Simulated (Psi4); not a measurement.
# PBE/6-31G(d) (spherical functions) run of BGeNH6 (SMILES B[NH][GeH3])

Aim: the vertical ionisation energy of BGeNH6 at PBE/6-31G* (spherical functions), from 2 runs. 

The results are computed with Psi4 1.11.

5 further runs of the same task are left out: 3 that didn't finish, 2 set aside as unsound or not needed.

**1. The structure to begin with**

BGeNH6 has 9 atoms, charge 0, and is taken as a singlet. As SMILES, `B[NH][GeH3]`. The coordinates come from a PBE0-D4/def2-TZVP relaxation.

Bond lengths: B1–N2 1.392 Å, N2–Ge3 1.854 Å, B1–H4 1.199 Å, B1–H5 1.199 Å, N2–H6 1.010 Å, Ge3–H7 1.538 Å, Ge3–H8 1.530 Å, Ge3–H9 1.538 Å. Some angles: B1–N2–Ge3 126.2°, B1–N2–H6 117.9°, Ge3–N2–H6 115.9°, N2–B1–H4 119.2°, N2–B1–H5 119.6°, N2–Ge3–H7 109.1°, N2–Ge3–H8 106.5°, N2–Ge3–H9 109.1°, H4–B1–H5 121.2°, H7–Ge3–H8 111.5°.

**2. Energy and gradient at PBE/6-31G(d) (spherical functions)**

The input, bgeh6n.dat:

```
memory 2200 MB

molecule m {
  B     -1.65162063     1.18958260    -2.19756251
  N     -0.04403062     1.29843082    -0.11848583
  Ge     1.25704582    -1.43883747     1.63763666
  H     -2.30149745    -0.83280230    -2.98765700
  H     -2.36045690     3.11237893    -3.16491331
  H      0.47980146     3.02053824     0.51495037
  H      4.16042104    -1.35077623     1.52104056
  H      0.21712953    -3.80817609     0.34884344
  H      0.41063749    -1.27745486     4.41383331
  units au
  symmetry c1
}

set {
  basis                6-31G*
  puream               true
  e_convergence        1e-09
  d_convergence        1e-08
  scf_type             pk
  dft_radial_points    99
  dft_spherical_points 590
}

energy_value, wavefunction = gradient('pbe', return_wfn=True)
```

The run is started by

```console
$ psi4 bgeh6n.dat bgeh6n.out -n 1
```

bgeh6n.out:

```text
[...]
  Running in c1 symmetry.
[...]
  Nuclear repulsion =  177.534512199236900
[...]
  Multiplicity = 1
[...]
  Nalpha       = 25
  Nbeta        = 25
[...]
    Number of basis functions: 72
[...]
   @RKS iter   1: -2157.77871774320147   -1.62462e+00   3.97831e-02 DIIS/ADIIS
[...]
   @RKS iter  13: -2159.50098603783090   -2.27374e-12   1.46743e-09 DIIS
[...]
    Orbital Energies [Eh]
    ---------------------
    Doubly Occupied:
       1A   -397.053528     2A    -49.198468     3A    -43.814764
       4A    -43.814392     5A    -43.814335     6A    -13.998222
       7A     -6.479614     8A     -6.003085     9A     -4.218440
      10A     -4.216819    11A     -4.216577    12A     -1.107263
      13A     -1.104760    14A     -1.104066    15A     -1.102196
      16A     -1.102019    17A     -0.775212    18A     -0.517909
      19A     -0.465421    20A     -0.381137    21A     -0.327426
      22A     -0.324063    23A     -0.310647    24A     -0.259510
      25A     -0.250094
[...]
  @RKS Final Energy: -2159.50098603783090
   => Energetics <=
    Nuclear Repulsion Energy =            177.5345121992369002
    One-Electron Energy =               -3357.7878780934634051
    Two-Electron Energy =                1112.5283803108245593
    DFT Exchange-Correlation Energy =     -91.7760004544290808
    Empirical Dispersion Energy =           0.0000000000000000
    VV10 Nonlocal Energy =                  0.0000000000000000
    Total Energy =                      -2159.5009860378308986
[...]
 Multipole Moments:
 ------------------------------------------------------------------------------------
     Multipole            Electronic (a.u.)      Nuclear  (a.u.)        Total (a.u.)
 ------------------------------------------------------------------------------------
 L = 1.  Multiply by 2.5417464519 to convert [e a0] to [Debye]
 Dipole X            :          3.7902968           -3.3287215            0.4615753
 Dipole Y            :         -4.0904853            4.1632646            0.0727793
 Dipole Z            :          5.0162822           -4.4201616            0.5961206
 Magnitude           :                                                    0.7574354
[...]
  -Total Gradient:
     Atom            X                  Y                   Z
    ------   -----------------  -----------------  -----------------
       1        0.004776552439     0.001345135926     0.006165876485
       2        0.000673411451     0.001229887635     0.000844696428
       3       -0.001828564271     0.003008151322    -0.002374023700
       4        0.001178769222     0.003878065286     0.001412634677
       5        0.001151210843    -0.004207246254     0.001601911968
       6       -0.003615045994    -0.009676821886    -0.004445321056
       7       -0.005777342566     0.000129083091     0.000017664956
       8        0.001946734117     0.004294810546     0.002399624079
       9        0.001500874004    -0.000008145008    -0.005614329099
[...]
```

Wall time 22 s (1 thread of AMD EPYC 7R43 (Zen 3), shared host); peak memory 1.1 GiB.

**3. The doublet cation, same level**

The input, job.dat:

```
memory 2200 MB

molecule system {
  1 2
  B     -0.874000     0.629500    -1.162900
  N     -0.023300     0.687100    -0.062700
  Ge     0.665200    -0.761400     0.866600
  H     -1.217900    -0.440700    -1.581000
  H     -1.249100     1.647000    -1.674800
  H      0.253900     1.598400     0.272500
  H      2.201600    -0.714800     0.804900
  H      0.114900    -2.015200     0.184600
  H      0.217300    -0.676000     2.335700
  units angstrom
  symmetry c1
}

set {
  reference uks
  puream true
  e_convergence 1e-09
  d_convergence 1e-08
  scf_type pk
  dft_radial_points 99
  dft_spherical_points 590
  maxiter 100
}

energy_value, wavefunction = gradient('pbe/6-31G*', return_wfn=True)
print_variables()
```

The run is started by

```console
$ psi4 -n 1 job.dat job.out
```

job.out:

```text
[...]
  Running in c1 symmetry.
[...]
  Nuclear repulsion =  177.534512165479441
[...]
  Multiplicity = 2
[...]
  Nalpha       = 25
  Nbeta        = 24
[...]
    Number of basis functions: 72
[...]
   @UKS iter   1: -2157.61753895224683   -1.46344e+00   3.88807e-02 ADIIS/DIIS
[...]
   @UKS iter  89: -2159.13115314568086   -1.36424e-12   1.70151e-09 DIIS
[...]
   @S^2 Observed:                7.548590233E-01
[...]
    Orbital Energies [Eh]
    ---------------------
    Alpha Occupied:
       1A   -397.284634     2A    -49.430025     3A    -44.046665
       4A    -44.046175     5A    -44.045216     6A    -14.284785
       7A     -6.739418     8A     -6.234176     9A     -4.450720
      10A     -4.448597    11A     -4.445682    12A     -1.339805
      13A     -1.337112    14A     -1.334353    15A     -1.332745
      16A     -1.332171    17A     -1.053643    18A     -0.755808
      19A     -0.727344    20A     -0.626767    21A     -0.575769
      22A     -0.572026    23A     -0.524515    24A     -0.518363
      25A     -0.498399
    Alpha Virtual:
[...]
  @UKS Final Energy: -2159.13115314568086
   => Energetics <=
    Nuclear Repulsion Energy =            177.5345121654794411
    One-Electron Energy =               -3345.8509964693294023
    Two-Electron Energy =                1100.6455126360428949
    DFT Exchange-Correlation Energy =     -91.4601814778740305
    Empirical Dispersion Energy =           0.0000000000000000
    VV10 Nonlocal Energy =                  0.0000000000000000
    Total Energy =                      -2159.1311531456808552
[...]
 Multipole Moments:
 ------------------------------------------------------------------------------------
     Multipole            Electronic (a.u.)      Nuclear  (a.u.)        Total (a.u.)
 ------------------------------------------------------------------------------------
 L = 1.  Multiply by 2.5417464519 to convert [e a0] to [Debye]
 Dipole X            :          3.0866790           -3.3287215           -0.2420426
 Dipole Y            :         -3.2729909            4.1632646            0.8902736
 Dipole Z            :          4.2303361           -4.4201616           -0.1898255
 Magnitude           :                                                    0.9419159
[...]
  -Total Gradient:
     Atom            X                  Y                   Z
    ------   -----------------  -----------------  -----------------
       1        0.025808094670     0.004444603240     0.031625128992
       2       -0.021945573374    -0.001755768437    -0.025288045223
       3       -0.009892838237     0.028209986482     0.013570761023
       4        0.010543805130     0.002947079943    -0.001678731675
       5       -0.005032862006    -0.003698282267     0.010299133430
       6        0.003470960358    -0.018015462909    -0.014679291135
       7       -0.008996846851    -0.004488424640    -0.004056719850
       8        0.002896303577     0.000631428922     0.002072147386
       9        0.003155607016    -0.008282715016    -0.011855542347
[...]
```

It took 2.4 min on 1 thread of AMD EPYC 7R43 (Zen 3), shared host; peak memory 1.1 GiB.

**4. What came out**

At PBE/6-31G* (spherical functions):

```
                                          quantity           value
                      singlet BGeNH6: total energy  -2159.50099 Eh
                     singlet BGeNH6: dipole moment          1.93 D
                       singlet BGeNH6: HOMO energy        -6.81 eV
                       singlet BGeNH6: LUMO energy        -0.37 eV
                     singlet BGeNH6: HOMO–LUMO gap         6.44 eV
          singlet BGeNH6: largest force on an atom      0.578 eV/Å
                      doublet cation: total energy  -2159.13115 Eh
doublet cation: HOMO energy (highest over α and β)       -13.28 eV
 doublet cation: LUMO energy (lowest over α and β)       -13.21 eV
                              doublet cation: ⟨S²⟩           0.755
          doublet cation: largest force on an atom      2.111 eV/Å
vertical ionisation energy (to the doublet cation)       10.064 eV
```

In words: Removing an electron at fixed nuclei costs 10.06 eV (971 kJ/mol). The largest force (singlet BGeNH6) is 0.58 eV/Å: the shape isn't a stationary point for this species at this level. −ε(HOMO) before ionisation, 6.81 eV, is 3.26 eV below this ionisation energy.
